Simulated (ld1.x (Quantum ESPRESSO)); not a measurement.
# Pseudopotential generation for cobalt: PAW, PBE, part 2 of 2

Aim: build the potential from the settings below, then test how well it stands in for the atom: other configurations, scattering, ghost states and the plane-wave cutoff that it needs.

ld1.x (Quantum ESPRESSO) 7.5; PBE, scalar-relativistic. Earlier steps stand in the parts before.

### Step 3. Transferability test

Co.test.in reads:

```
 &input
   title='Co', zed=27., rel=1, dft='PBE', iswitch=2,
   config='[Ar] 3d7 4s1.5 4p0'
 /
 &test
   file_pseudo='Co.UPF', nconf=8,
   configts(1)='3s2 3p6 3d7 4s1.5 4p0',
   configts(2)='3s2 3p6 3d7 4s2 4p0',
   configts(3)='3s2 3p6 3d7 4s1 4p0',
   configts(4)='3s2 3p6 3d7 4s0 4p0',
   configts(5)='3s2 3p6 3d8 4s1 4p0',
   configts(6)='3s2 3p6 3d7.5 4s1.5 4p0',
   configts(7)='3s2 3p6 3d7 4s0 4p2',
   configts(8)='3s2 3p6 3d7 4s0 4p1'
 /
```

Command:

```bash
$ ld1.x < Co.test.in > Co.test.out
```

Co.test.out, the pseudopotential blocks:

```text
     ---------------------- Testing the pseudopotential ----------------------

     Co
     scalar relativistic calculation

     atomic number is 27.00   valence charge is 17.00
     dft =SLA  PW   PBX  PBC   lsd =0 sic =0 latt =0  beta=0.20 tr2=1.0E-14
     mesh =1193 r(mesh) =  99.89935 xmin = -7.00 dx = 0.01250

     n l     nl             e AE (Ry)        e PS (Ry)    De AE-PS (Ry)
     1 0     3S   1( 2.00)       -7.83604       -7.83601       -0.00003
     2 1     3P   1( 6.00)       -5.13418       -5.13415       -0.00003
     3 2     3D   1( 7.00)       -0.91071       -0.91069       -0.00002
     2 0     4S   1( 1.50)       -0.66067       -0.66067        0.00000
     3 1     4P   1( 0.00)       -0.30907       -0.30906       -0.00001

     eps = 2.0E-16  iter =  6

     Etot =   -2786.030079 Ry,   -1393.015039 Ha,  -37905.870282 eV
     Etotps =  -375.852083 Ry,    -187.926042 Ha,   -5113.728102 eV

     Ekin =     327.282317 Ry,     163.641158 Ha,    4452.902765 eV
     Encl =    -830.724196 Ry,    -415.362098 Ha,  -11302.578481 eV
     Ehrt =     246.029431 Ry,     123.014715 Ha,    3347.400934 eV
     Ecxc =    -118.439634 Ry,     -59.219817 Ha,   -1611.453320 eV
     (Ecc =      -0.002282 Ry,      -0.001141 Ha,      -0.031046 eV)

     ---------------------- End of pseudopotential test ----------------------

     ---------------------- Testing the pseudopotential ----------------------

     Co
     scalar relativistic calculation

     atomic number is 27.00   valence charge is 17.00
     dft =SLA  PW   PBX  PBC   lsd =0 sic =0 latt =0  beta=0.20 tr2=1.0E-14
     mesh =1193 r(mesh) =  99.89935 xmin = -7.00 dx = 0.01250

     n l     nl             e AE (Ry)        e PS (Ry)    De AE-PS (Ry)
     1 0     3S   1( 2.00)       -7.52658       -7.52650       -0.00009
     2 1     3P   1( 6.00)       -4.82419       -4.82411       -0.00007
     3 2     3D   1( 7.00)       -0.60298       -0.60293       -0.00005
     2 0     4S   1( 2.00)       -0.40202       -0.40202        0.00001
     3 1     4P   1( 0.00)       -0.09383       -0.09383       -0.00001

     eps = 1.3E-15  iter = 13

     Etot =   -2786.294851 Ry,   -1393.147426 Ha,  -37909.472698 eV
     Etotps =  -376.116885 Ry,    -188.058442 Ha,   -5117.330912 eV
     dEtot_ae =      -0.264773 Ry
     dEtot_ps =      -0.264802 Ry,   Delta E=       0.000029 Ry

     Ekin =     327.582350 Ry,     163.791175 Ha,    4456.984933 eV
     Encl =    -836.244935 Ry,    -418.122467 Ha,  -11377.691961 eV
     Ehrt =     251.172398 Ry,     125.586199 Ha,    3417.374564 eV
     Ecxc =    -118.626698 Ry,     -59.313349 Ha,   -1613.998447 eV
     (Ecc =      -0.002282 Ry,      -0.001141 Ha,      -0.031046 eV)

     ---------------------- End of pseudopotential test ----------------------

     ---------------------- Testing the pseudopotential ----------------------

     Co
     scalar relativistic calculation

     atomic number is 27.00   valence charge is 17.00
     dft =SLA  PW   PBX  PBC   lsd =0 sic =0 latt =0  beta=0.20 tr2=1.0E-14
     mesh =1193 r(mesh) =  99.89935 xmin = -7.00 dx = 0.01250

     n l     nl             e AE (Ry)        e PS (Ry)    De AE-PS (Ry)
     1 0     3S   1( 2.00)       -8.17488       -8.17491        0.00003
     2 1     3P   1( 6.00)       -5.47350       -5.47353        0.00003
     3 2     3D   1( 7.00)       -1.24646       -1.24647        0.00001
     2 0     4S   1( 1.00)       -0.93803       -0.93803        0.00000
     3 1     4P   1( 0.00)       -0.54886       -0.54885       -0.00002

     eps = 7.3E-15  iter =  9

     Etot =   -2785.631149 Ry,   -1392.815574 Ha,  -37900.442564 eV
     Etotps =  -375.453108 Ry,    -187.726554 Ha,   -5108.299770 eV
     dEtot_ae =       0.398930 Ry
     dEtot_ps =       0.398975 Ry,   Delta E=      -0.000045 Ry

     Ekin =     326.839983 Ry,     163.419991 Ha,    4446.884503 eV
     Encl =    -824.610323 Ry,    -412.305161 Ha,  -11219.394998 eV
     Ehrt =     240.558697 Ry,     120.279349 Ha,    3272.967810 eV
     Ecxc =    -118.241465 Ry,     -59.120732 Ha,   -1608.757084 eV
     (Ecc =      -0.002282 Ry,      -0.001141 Ha,      -0.031046 eV)

     ---------------------- End of pseudopotential test ----------------------

     ---------------------- Testing the pseudopotential ----------------------

     Co
     scalar relativistic calculation

     atomic number is 27.00   valence charge is 17.00
     dft =SLA  PW   PBX  PBC   lsd =0 sic =0 latt =0  beta=0.20 tr2=1.0E-14
     mesh =1193 r(mesh) =  99.89935 xmin = -7.00 dx = 0.01250

     n l     nl             e AE (Ry)        e PS (Ry)    De AE-PS (Ry)
     1 0     3S   1( 2.00)       -8.92863       -8.92876        0.00013
     2 1     3P   1( 6.00)       -6.22769       -6.22785        0.00016
     3 2     3D   1( 7.00)       -1.98916       -1.98923        0.00007
     2 0     4S   1( 0.00)       -1.53869       -1.53872        0.00002
     3 1     4P   1( 0.00)       -1.07841       -1.07840       -0.00001

     eps = 7.6E-15  iter =  9

     Etot =   -2784.397424 Ry,   -1392.198712 Ha,  -37883.656885 eV
     Etotps =  -374.219264 Ry,    -187.109632 Ha,   -5091.512470 eV
     dEtot_ae =       1.632655 Ry
     dEtot_ps =       1.632819 Ry,   Delta E=      -0.000164 Ry

     Ekin =     325.512466 Ry,     162.756233 Ha,    4428.822714 eV
     Encl =    -810.815033 Ry,    -405.407516 Ha,  -11031.700518 eV
     Ehrt =     228.914550 Ry,     114.457275 Ha,    3114.541118 eV
     Ecxc =    -117.831247 Ry,     -58.915623 Ha,   -1603.175785 eV
     (Ecc =      -0.002282 Ry,      -0.001141 Ha,      -0.031046 eV)

     ---------------------- End of pseudopotential test ----------------------

     ---------------------- Testing the pseudopotential ----------------------

     Co
     scalar relativistic calculation

     atomic number is 27.00   valence charge is 17.00
     dft =SLA  PW   PBX  PBC   lsd =0 sic =0 latt =0  beta=0.20 tr2=1.0E-14
     mesh =1193 r(mesh) =  99.89935 xmin = -7.00 dx = 0.01250

     n l     nl             e AE (Ry)        e PS (Ry)    De AE-PS (Ry)
     1 0     3S   1( 2.00)       -7.17384       -7.17403        0.00020
     2 1     3P   1( 6.00)       -4.48142       -4.48170        0.00028
     3 2     3D   1( 8.00)       -0.31141       -0.31148        0.00007
     2 0     4S   1( 1.00)       -0.32150       -0.32147       -0.00004
     3 1     4P   1( 0.00)       -0.05948       -0.05948        0.00001

     eps = 2.7E-15  iter = 12

     Etot =   -2786.383253 Ry,   -1393.191627 Ha,  -37910.675469 eV
     Etotps =  -376.205266 Ry,    -188.102633 Ha,   -5118.533404 eV
     dEtot_ae =      -0.353175 Ry
     dEtot_ps =      -0.353183 Ry,   Delta E=       0.000008 Ry

     Ekin =     327.236769 Ry,     163.618384 Ha,    4452.283055 eV
     Encl =    -840.775305 Ry,    -420.387652 Ha,  -11439.330779 eV
     Ehrt =     256.374324 Ry,     128.187162 Ha,    3488.150383 eV
     Ecxc =    -119.041055 Ry,     -59.520527 Ha,   -1619.636063 eV
     (Ecc =      -0.002282 Ry,      -0.001141 Ha,      -0.031046 eV)

     ---------------------- End of pseudopotential test ----------------------

     ---------------------- Testing the pseudopotential ----------------------

     Co
     scalar relativistic calculation

     atomic number is 27.00   valence charge is 17.00
     dft =SLA  PW   PBX  PBC   lsd =0 sic =0 latt =0  beta=0.20 tr2=1.0E-14
     mesh =1193 r(mesh) =  99.89935 xmin = -7.00 dx = 0.01250

     n l     nl             e AE (Ry)        e PS (Ry)    De AE-PS (Ry)
     1 0     3S   1( 2.00)       -7.33578       -7.33584        0.00006
     2 1     3P   1( 6.00)       -4.63891       -4.63904        0.00013
     3 2     3D   1( 7.50)       -0.44423       -0.44425        0.00003
     2 0     4S   1( 1.50)       -0.35944       -0.35942       -0.00002
     3 1     4P   1( 0.00)       -0.07538       -0.07537       -0.00001

     eps = 2.0E-15  iter = 12

     Etot =   -2786.365447 Ry,   -1393.182723 Ha,  -37910.433198 eV
     Etotps =  -376.187451 Ry,    -188.093726 Ha,   -5118.291022 eV
     dEtot_ae =      -0.335368 Ry
     dEtot_ps =      -0.335368 Ry,   Delta E=       0.000000 Ry

     Ekin =     327.423612 Ry,     163.711806 Ha,    4454.825182 eV
     Encl =    -838.724378 Ry,    -419.362189 Ha,  -11411.426497 eV
     Ehrt =     253.965304 Ry,     126.982652 Ha,    3455.373989 eV
     Ecxc =    -118.851989 Ry,     -59.425995 Ha,   -1617.063695 eV
     (Ecc =      -0.002282 Ry,      -0.001141 Ha,      -0.031046 eV)

     ---------------------- End of pseudopotential test ----------------------

     ---------------------- Testing the pseudopotential ----------------------

     Co
     scalar relativistic calculation

     atomic number is 27.00   valence charge is 17.00
     dft =SLA  PW   PBX  PBC   lsd =0 sic =0 latt =0  beta=0.20 tr2=1.0E-14
     mesh =1193 r(mesh) =  99.89935 xmin = -7.00 dx = 0.01250

     n l     nl             e AE (Ry)        e PS (Ry)    De AE-PS (Ry)
     1 0     3S   1( 2.00)       -7.78104       -7.78098       -0.00006
     2 1     3P   1( 6.00)       -5.07925       -5.07921       -0.00003
     3 2     3D   1( 7.00)       -0.84920       -0.84918       -0.00002
     2 0     4S   1( 0.00)       -0.55385       -0.55386        0.00002
     3 1     4P   1( 2.00)       -0.20516       -0.20515       -0.00001

     eps = 7.1E-15  iter = 12

     Etot =   -2785.634942 Ry,   -1392.817471 Ha,  -37900.494175 eV
     Etotps =  -375.456879 Ry,    -187.728440 Ha,   -5108.351079 eV
     dEtot_ae =       0.395137 Ry
     dEtot_ps =       0.395204 Ry,   Delta E=      -0.000067 Ry

     Ekin =     326.866644 Ry,     163.433322 Ha,    4447.247255 eV
     Encl =    -830.975276 Ry,    -415.487638 Ha,  -11305.994593 eV
     Ehrt =     247.080564 Ry,     123.540282 Ha,    3361.702332 eV
     Ecxc =    -118.428812 Ry,     -59.214406 Ha,   -1611.306074 eV
     (Ecc =      -0.002282 Ry,      -0.001141 Ha,      -0.031046 eV)

     ---------------------- End of pseudopotential test ----------------------

     ---------------------- Testing the pseudopotential ----------------------

     Co
     scalar relativistic calculation

     atomic number is 27.00   valence charge is 17.00
     dft =SLA  PW   PBX  PBC   lsd =0 sic =0 latt =0  beta=0.20 tr2=1.0E-14
     mesh =1193 r(mesh) =  99.89935 xmin = -7.00 dx = 0.01250

     n l     nl             e AE (Ry)        e PS (Ry)    De AE-PS (Ry)
     1 0     3S   1( 2.00)       -8.29043       -8.29041       -0.00002
     2 1     3P   1( 6.00)       -5.58906       -5.58907        0.00002
     3 2     3D   1( 7.00)       -1.35700       -1.35700       -0.00000
     2 0     4S   1( 0.00)       -1.00643       -1.00645        0.00001
     3 1     4P   1( 1.00)       -0.60637       -0.60636       -0.00001

     eps = 8.2E-15  iter = 10

     Etot =   -2785.236570 Ry,   -1392.618285 Ha,  -37895.074046 eV
     Etotps =  -375.058485 Ry,    -187.529243 Ha,   -5102.930651 eV
     dEtot_ae =       0.793509 Ry
     dEtot_ps =       0.793598 Ry,   Delta E=      -0.000089 Ry

     Ekin =     326.445257 Ry,     163.222628 Ha,    4441.513983 eV
     Encl =    -822.126327 Ry,    -411.063163 Ha,  -11185.598510 eV
     Ehrt =     238.766368 Ry,     119.383184 Ha,    3248.581937 eV
     Ecxc =    -118.143783 Ry,     -59.071892 Ha,   -1607.428060 eV
     (Ecc =      -0.002282 Ry,      -0.001141 Ha,      -0.031046 eV)

     ---------------------- End of pseudopotential test ----------------------
```

The tests as a table, with energies relative to 3s2 3p6 3d7 4s1.5 4p0.

| valence configuration | charge | ΔE all-electron (eV) | error AE − PS (meV) |
| --- | --- | --- | --- |
| 3s2 3p6 3d7 4s2 4p0 | 0 | -3.602 | +0.4 |
| 3s2 3p6 3d7 4s1 4p0 | +1 | 5.428 | -0.6 |
| 3s2 3p6 3d7 4s0 4p0 | +2 | 22.213 | -2.2 |
| 3s2 3p6 3d8 4s1 4p0 | 0 | -4.805 | +0.1 |
| 3s2 3p6 3d7.5 4s1.5 4p0 | 0 | -4.563 | 0.0 |
| 3s2 3p6 3d7 4s0 4p2 | 0 | 5.376 | -0.9 |
| 3s2 3p6 3d7 4s0 4p1 | +1 | 10.796 | -1.2 |

### Step 4. Does it scatter like the atom?

Taken from the files of the generation run. The phase is arctan(r·u′/u) with u = r·R, unwrapped, with energies in Ry. A pole is an energy at which the radial function vanishes at the test radius. The pseudo phase is shifted by a multiple of π to meet the all-electron one at the reference energy. Levels narrower than the energy grid can be missing from the poles. Left out: s, where the overlap operator is not positive , so their phases aren't trusted. The last column is the largest difference on the grid between −1 and +1 Ry.

| channel | radius (bohr) | reference (Ry) | poles AE | poles PS | window around the reference with phases within 0.05 rad (Ry) | largest difference near zero (rad) |
| --- | --- | --- | --- | --- | --- | --- |
| p | 1.75 | -0.31 | -4.88 | -4.88 | the whole range | 0.000 |
| d | 1.75 | -0.91 | -0.28 | -0.28 | the whole range | 0.000 |

Phases (rad) along the scan:

```csv
E (Ry),p AE,p PS,d AE,d PS
-10.00,1.369,1.369,1.389,1.389
-9.52,1.362,1.362,1.385,1.385
-9.04,1.353,1.353,1.380,1.380
-8.56,1.343,1.343,1.374,1.374
-8.08,1.332,1.332,1.368,1.368
-7.60,1.317,1.317,1.361,1.361
-7.12,1.296,1.296,1.354,1.354
-6.64,1.265,1.265,1.346,1.346
-6.16,1.205,1.205,1.337,1.337
-5.68,1.007,1.007,1.326,1.326
-5.20,-1.105,-1.105,1.313,1.313
-4.72,-1.636,-1.636,1.299,1.299
-4.24,-1.730,-1.730,1.280,1.280
-3.76,-1.777,-1.777,1.258,1.258
-3.28,-1.811,-1.811,1.227,1.227
-2.80,-1.842,-1.842,1.182,1.182
-2.32,-1.873,-1.873,1.109,1.109
-1.84,-1.908,-1.908,0.955,0.955
-1.36,-1.949,-1.949,0.427,0.427
-0.88,-2.000,-2.000,-1.047,-1.047
-0.40,-2.065,-2.065,-1.521,-1.521
0.08,-2.156,-2.156,-1.676,-1.676
0.56,-2.287,-2.288,-1.764,-1.764
1.04,-2.489,-2.490,-1.833,-1.833
1.52,-2.804,-2.806,-1.901,-1.901
2.00,-3.240,-3.244,-1.979,-1.979
2.48,-3.679,-3.685,-2.079,-2.079
2.96,-3.997,-4.003,-2.224,-2.224
3.44,-4.202,-4.207,-2.453,-2.453
3.92,-4.334,-4.340,-2.827,-2.826
4.40,-4.425,-4.431,-3.342,-3.339
4.88,-4.491,-4.497,-3.803,-3.799
```

### Step 5. Cutoff and ghost test in a Bessel basis

This step uses the generator's waves and projectors in a separate script. Basis: spherical Bessel functions vanishing at 20 bohr, q² up to the cutoff; potential fixed at the reference.

No cutoffs are read. The overlap operator is not positive in s (lowest eigenvalue -0.111), so the test is not defined there. The ghost test is not conclusive.

### Step 6. What came out

This closing draws on all 2 parts.

| quantity | value |
| --- | --- |
| cutoffs | not determined |
| bound ghosts | not determined |
| largest test error (AE − PS) | -2.2 meV, for 3s2 3p6 3d7 4s0 4p0 |
| largest phase difference near zero energy, channels read | 0.000 rad |
| lowest eigenvalue of the overlap (Bessel basis) | -0.111 (s) |

**Reading.** The overlap operator is not positive definite in s, so a plane-wave run would break down once the basis is large enough. The worst unpolarised test, 3s2 3p6 3d7 4s0 4p0, is off by 2.2 meV on 22.2 eV; by total energies transferability rates as very good. No cutoffs are read. Ghosts could not be judged. Near zero energy the phases of the channels with partial waves that could be evaluated agree within 0.001 rad. These are tests on the free atom; a crystal test is still owed.

Time and hardware: the run behind this took 1.6 s of wall time on one thread of Arm Neoverse V2. The machine was shared with other jobs.
